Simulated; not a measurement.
# A two-dimensional sheet of InPF₂ of the chair type: a line through an energy map, part 2 of 2

How does the energy of a two-dimensional sheet of InPF₂ of the chair type (4 atoms in the cell) vary with lattice constant a of the sheet (both vectors scaled alike), at thickness: height of F3 above F4, all heights scaled alike = 4.654 Å?

DFT PBE+D3(BJ), scalar-relativistic, plane waves, PAW.

### 8 The run at (4.515 Å, 4.654 Å)

input.yaml

```yaml
crystal:
  lattice:
    - [4.515, 0.0, 0.0]
    - [-2.2575, 3.9101046981, 0.0]
    - [0.0, 0.0, 32.0]
  atoms:
    - { symbol: In, position: [0.3333333333, 0.6666666667, 0.5120360682] }
    - { symbol: P, position: [0.6666666667, 0.3333333333, 0.4875967259] }
    - { symbol: F, position: [0.3333333333, 0.6666666667, 0.5779768296] }
    - { symbol: F, position: [0.6666666667, 0.3333333333, 0.4325393296] }
  periodic: [true, true, false]
basis:
  ecutwfc: 420
kpoints:
  mp_grid: { grid: [9, 9, 1] }
hamiltonian:
  xc: pbe
  dispersion: d3bj
scf:
  occupations: { method: gaussian, width: 0.02 }
output:
  forces: true
  stress: true
  eigenvalues: true
```

Run with:

```
dft run input.yaml --threads 1 --pin off --max-ram 3072MiB --backend cpu --events-out ev --progress --plain --runs-dir out
```

Log:

```text
Warning: crystal.periodic: the lattice vector that does not repeat stood 0.000° off the slab's normal, 32.000 Å along it as the deck builds it. The run solves the slab on a vector along the normal, 33.108 Å long, with every atom where it was (on the deck's vector they left 27.35 Å outside them, and the widest stretch free of ions among them is 2.11 Å). A fractional position that the run reports is one of the run's cell, which starts as this one, and not of the deck's: it goes into a deck with that cell's vectors. The slab on that cell runs as it stands in a deck that lists each atom with its symbol and moment, types crystal.periodic and leaves out crystal.checkpoint, crystal.saddle_side, crystal.structure_sha256, crystal.space_group, crystal.setting, crystal.reduce_to_primitive, crystal.supercell, crystal.defects and each atom's wyckoff. Where those keys changed the vectors of the plane, lay the indices of each lattice_plane and lattice_line anew on these rows. Along the normal they count this vector already. An outside_sphere can name other atoms there (type this run's as sites). In the order of the run's atom list the slab is: crystal.lattice: [[4.515, 0.0, 0.0], [-2.2575, 3.9101046981, 0.0], [0.0, -0.0, 33.108]]; position: [0.3333333332999999, 0.6666666666999999, 0.49490015048930774]; position: [0.6666666667000001, 0.3333333333, 0.4712787008819621]; position: [0.3333333332999999, 0.6666666666999999, 0.5586341230880754]; position: [0.6666666667000001, 0.3333333333, 0.4180638681647941];
Warning: RAYON_NUM_THREADS=1 ignored (pool sized by the plan → 1); use --threads N
crystal.periodic: the lattice vector that does not repeat stood 0.000° off the slab's normal, 32.000 Å along it as the deck builds it. The run solves the slab on a vector along the normal, 33.108 Å long, with every atom where it was (on the deck's vector they left 27.35 Å outside them, and the widest stretch free of ions among them is 2.11 Å). A fractional position that the run reports is one of the run's cell, which starts as this one, and not of the deck's: it goes into a deck with that cell's vectors. The slab on that cell runs as it stands in a deck that lists each atom with its symbol and moment, types crystal.periodic and leaves out crystal.checkpoint, crystal.saddle_side, crystal.structure_sha256, crystal.space_group, crystal.setting, crystal.reduce_to_primitive, crystal.supercell, crystal.defects and each atom's wyckoff. Where those keys changed the vectors of the plane, lay the indices of each lattice_plane and lattice_line anew on these rows. Along the normal they count this vector already. An outside_sphere can name other atoms there (type this run's as sites). In the order of the run's atom list the slab is: crystal.lattice: [[4.515, 0.0, 0.0], [-2.2575, 3.9101046981, 0.0], [0.0, -0.0, 33.108]]; position: [0.3333333332999999, 0.6666666666999999, 0.49490015048930774]; position: [0.6666666667000001, 0.3333333333, 0.4712787008819621]; position: [0.3333333332999999, 0.6666666666999999, 0.5586341230880754]; position: [0.6666666667000001, 0.3333333333, 0.4180638681647941];
Engine: dft, x86_64-unknown-linux-gnu
Pseudopotentials: kind: paw
Pseudopotential: In, paw, valence charge 13, recommended cutoff 420 eV (normal), In.paw
Pseudopotential: P, paw, valence charge 5, recommended cutoff 420 eV (normal), P.paw
Pseudopotential: F, paw, valence charge 7, recommended cutoff 420 eV (normal), F.paw
Functional definition: PBE
  parameter kappa = 0.804
  parameter beta = 0.06672455060314922
  exchange = pbe_x(kappa = kappa, mu = beta*pi^2/3)
  correlation = pbe_c(beta = beta)
Crystal: 4 atoms, lattice volume = 584.493 Å³
Basis set: ecut = 420 eV, 11421 PW (Γ), exchange–correlation on 64×64×450 points (8 copies of the dense FFT grid, shifted against one another)
Bands: 20, of which v1, the nominal top of the filled ones, is band 16 counted from 1 (15 counted from 0)
Symmetry: 6 space group operations
Space group: P3m1 (ITA 156), of the structure as read, at distance tolerance 8.4e-5 Å
k-points: 12 of 81 (time reversal used)
Non-local potential: In, projectors of the file, l = 0: 2, l = 1: 2, l = 2: 2, l = 3: 2
Non-local potential: P, projectors of the file, l = 0: 2, l = 1: 2, l = 2: 2
Non-local potential: F, projectors of the file, l = 0: 2, l = 1: 2, l = 2: 1
PAW form: soft (Blöchl's): semilocal exchange-correlation on the pseudo side does not see the compensation charge
PAW one-centre angular grid: In, 590 points (default); XC on 64 Gauss nodes
PAW one-centre angular grid: P, 110 points (default); XC on 64 Gauss nodes
PAW one-centre angular grid: F, 110 points (default); XC on 64 Gauss nodes
Initial density: superposition of atomic densities (neutral atoms: chi_scale 0, normalization atom), corrected by the library's trained network
Initial wavefunctions: pseudopotential atomic-orbital guess
Functional: x = pbe(κ = 0.804, μ = 0.2195149727645171), c = pbe(β = 0.06672455060314922)
SCF iter   1: F=—  HF=-7969.837878 eV  |F-HF|=—  |Δ(HF+E_count)|=         —  Δρ=4.09e-3  dr2=2.01e-1  ethr=1.77e-3  ⟨swp⟩=12.0  Hψ=1795  notcnv=0
preconditioner: auto → Resta (q_TF=auto, 1.681 Å⁻¹)  ε∞=1.5  [insulator: Δε(μ)=0.755 eV  Ē_g=11.937 eV  σ=0.020 eV  W_gap=1.00  n_scr=46 (ndim 8)  ℏωp=8.4 eV  f_vac=0.812  D(μ)=0.00/eV (n_scr^D=0)  ε∞_Penn≈1.5  vacuum switching on, ρ_ref=1.0e-2 e/Å³]
SCF iter   2: F=—  HF=-7969.858760 eV  |F-HF|=—  |Δ(HF+E_count)|=   2.09e-2  Δρ=6.80e-3  dr2=3.06e-1  ethr=6.27e-4  ⟨swp⟩=4.0  Hψ=660  notcnv=0
SCF iter   3: F=—  HF=-7969.807455 eV  |F-HF|=—  |Δ(HF+E_count)|=   5.13e-2  Δρ=1.33e-3  dr2=1.05e-2  ethr=6.27e-4  ⟨swp⟩=2.9  Hψ=468  notcnv=0
SCF iter   4: F=—  HF=-7969.805291 eV  |F-HF|=—  |Δ(HF+E_count)|=   2.16e-3  Δρ=4.25e-4  dr2=8.42e-4  ethr=3.28e-5  ⟨swp⟩=3.7  Hψ=541  notcnv=0
SCF iter   5: F=—  HF=-7969.805545 eV  |F-HF|=—  |Δ(HF+E_count)|=   2.54e-4  Δρ=1.65e-4  dr2=1.66e-4  ethr=2.63e-6  ⟨swp⟩=2.6  Hψ=478  notcnv=0
SCF iter   6: F=—  HF=-7969.805530 eV  |F-HF|=—  |Δ(HF+E_count)|=   1.58e-5  Δρ=6.70e-5  dr2=2.35e-5  ethr=5.20e-7  ⟨swp⟩=3.1  Hψ=444  notcnv=0
SCF iter   7: F=—  HF=-7969.805607 eV  |F-HF|=—  |Δ(HF+E_count)|=   7.73e-5  Δρ=2.05e-5  dr2=3.12e-6  ethr=7.35e-8  ⟨swp⟩=2.7  Hψ=420  notcnv=0
SCF iter   8: F=—  HF=-7969.805607 eV  |F-HF|=—  |Δ(HF+E_count)|=   3.08e-7  Δρ=6.33e-6  dr2=2.29e-7  ethr=9.76e-9  ⟨swp⟩=2.8  Hψ=381  notcnv=0
SCF iter   9: F=-7969.805607 eV  HF=-7969.805607 eV  |F-HF|=7.49e-9  |Δ(HF+E_count)|=   1.70e-7  Δρ=3.52e-6  dr2=5.58e-8  ethr=3.13e-10  ⟨swp⟩=9.8  Hψ=1370  notcnv=0
SCF 1 converged in 9 iterations: F = -7969.805607 eV  dr2 = 5.58e-8
SCF converged after 9 iterations
Free energy (F): -7969.805607 eV
Harris-Foulkes:  -7969.805607 eV  (|F-HF|=7.49e-9)
Internal energy: -7969.805607 eV  (E = F + TS)
E sigma→0 (E₀):  -7969.805607 eV
Fermi energy:    -7.738349 eV
--- Per-component energies (eV) ---
  E_band       = -543.817340
  E_kinetic    = 716.208986
  E_local      = -36913.312603  (includes V_loc(G=0)·N_el)
  E_nonlocal   = 547.040885
  E_hartree    = 17953.734505
  E_xc         = -431.490657
  E_vxc        = -358.037258  (∫ρ·V_xc dr)
  E_paw        = -5125.016689  (= ΣΔE_a)
  E_vpaw       = -443.193632  (= ΣTr[D̂ρ^β])
  E_aug_tail   = 0.004088  (compensation charges beyond the density's cutoff)
  E_ewald      = 15283.331549
  E_disp       = -0.305671  (pairwise vdW)
  E_smearing   = -0.000000  (= −TS)
  E_closure    = -0.000000  (closes the sum)
  Σ components = -7969.805607   (vs F -7969.805607, Δ=0.00e0)
--- Forces (eV/Å), atoms counted from 1 ---
  atom   1  In     0.00000000    -0.00000000     1.46310623
  atom   2  P     -0.00000000     0.00000000    -1.82382547
  atom   3  F     -0.00000000    -0.00000000    -2.17936364
  atom   4  F      0.00000000     0.00000000     2.54005325
  max |Σ_I F_I| component: 2.96e-5 eV/Å
--- 2D stress c σ (N/m, compression-positive) ---
       -1.622839       0.000000       0.000000
        0.000000      -1.622839       0.000000
        0.000000       0.000000       0.000000
  P = ½ c Tr σ = -1.6228 N/m
--- Band table (eV; the first three rows and the last of 12) ---
  k-point 0: bands = ["-31.4984", "-27.9999", "-21.6567", "-21.6567", "-21.5115", "-21.5115", "-21.4829", "-18.1026", "-13.8425", "-12.3773", "-12.3773", "-10.4596", "-9.0805", "-9.0805", "-8.1288", "-8.1288", "-7.3483", "-6.1631", "-3.2192", "-3.2192"]
  k-point 1: bands = ["-31.4980", "-27.9994", "-21.6639", "-21.6527", "-21.5147", "-21.5118", "-21.4741", "-18.0495", "-13.8255", "-12.4124", "-12.3858", "-10.5549", "-9.1757", "-9.1021", "-8.7120", "-8.2181", "-6.6214", "-6.0806", "-3.3580", "-2.9387"]
  k-point 2: bands = ["-31.4969", "-27.9983", "-21.6807", "-21.6424", "-21.5203", "-21.5128", "-21.4556", "-17.9067", "-13.7705", "-12.5239", "-12.4074", "-10.9148", "-9.5266", "-9.1672", "-8.9943", "-8.4023", "-5.9265", "-5.8253", "-3.3239", "-2.2065"]
  k-point 11: bands = ["-31.4943", "-27.9957", "-21.7066", "-21.6257", "-21.5239", "-21.5212", "-21.4226", "-17.5026", "-13.2350", "-13.2024", "-12.5941", "-11.7780", "-9.9584", "-9.6705", "-9.0847", "-8.8824", "-5.0039", "-4.2590", "-2.4126", "-1.8196"]
```

Run time: 15 s. Hardware: 1 thread of AMD EPYC 7R43 (Zen 3), shared host; peak memory 0.67 GiB.

From the log: gap on the mesh 0.78 eV; ionisation potential 9.39 eV (top face), 6.86 eV (bottom face); electron affinity 8.61 eV (top face), 6.08 eV (bottom face).

### 9 The run at (4.602 Å, 4.654 Å)

Changes to input.yaml since step 8:

```diff
@@ -2,4 +2,4 @@
   lattice:
-    - [4.515, 0.0, 0.0]
-    - [-2.2575, 3.9101046981, 0.0]
+    - [4.602, 0.0, 0.0]
+    - [-2.301, 3.9854489082, 0.0]
     - [0.0, 0.0, 32.0]
```

Run with:

```
dft run input.yaml --threads 1 --pin off --max-ram 3072MiB --backend cpu --events-out ev --progress --plain --runs-dir out
```

Log (excerpt; [...] marks lines left out):

```text
[...]
SCF converged after 9 iterations
Free energy (F): -7969.725571 eV
[...]
E sigma→0 (E₀):  -7969.725571 eV
Fermi energy:    -7.778425 eV
[...]
--- Forces (eV/Å), atoms counted from 1 ---
  atom   1  In    -0.00000000     0.00000000     1.38146344
  atom   2  P     -0.00000000    -0.00000000    -1.77848702
  atom   3  F      0.00000000     0.00000000    -2.15221642
  atom   4  F      0.00000000     0.00000000     2.54921465
[...]
--- 2D stress c σ (N/m, compression-positive) ---
       -2.089652       0.000000       0.000000
        0.000000      -2.089652       0.000000
        0.000000       0.000000       0.000000
  P = ½ c Tr σ = -2.0897 N/m
--- Band table (eV; the first three rows and the last of 12) ---
  k-point 0: bands = ["-31.4262", "-27.9687", "-21.5813", "-21.5813", "-21.4469", "-21.4469", "-21.4058", "-17.9227", "-13.7132", "-12.3152", "-12.3152", "-10.4588", "-9.0570", "-9.0570", "-8.0703", "-8.0703", "-7.4870", "-6.0129", "-3.2285", "-3.2285"]
[...]
```

Wall time 18 s (1 thread of AMD EPYC 7R43 (Zen 3), shared host); peak memory 0.65 GiB.

This gives gap on the mesh 0.58 eV (a mesh can miss band crossings, so it may be none).

### 10 Results

The summary covers parts 1 to 2.

```
lattice constant a of the sheet (both vectors scaled alike) (Å)  step  energy (meV/atom)  slope (meV/atom per Å)  band gap on the k-mesh (eV)
                                                          4.081     3                 47                    −422                         1.22
                                                          4.168     4                 18                    −244                         1.35
                                                          4.254     5                3.2                     −99                         1.36
                                                          4.341     –                  0                      22                         1.20
                                                          4.428     7                  6                     120                         0.99
                                                          4.515     8                 20                     198                         0.78
                                                          4.602     9                 40                     260                         0.58
```

Energies count from the lowest point of the line. Rows without a step come from runs not printed here or follow by symmetry. Slopes come from the forces (and the stress, where the cell changes), not from differences of energies.

| run | outcome |
| --- | --- |
| step 6, run with mp_grid.grid [4, 4, 1], mp_grid.shift [0.5, 0.5, 0.0] (against step 5) | -3.7 meV/atom; the gap on the mesh goes from 1.36 to 1.86 eV |

What this shows: The lowest point of the line is at 4.341 Å. A fit to energies and slopes at the lowest point and its two neighbours puts the minimum at 4.3240 Å, with a curvature of about 1300 meV/atom per Å². The highest point computed, at 4.081 Å, lies 47 meV/atom above the lowest. This is one cut through a surface in two coordinates; the map's lowest point lies off it.

The gaps are Kohn-Sham values of a semilocal functional, not quasiparticle or optical gaps. Such gaps usually fall short of the measured ones.
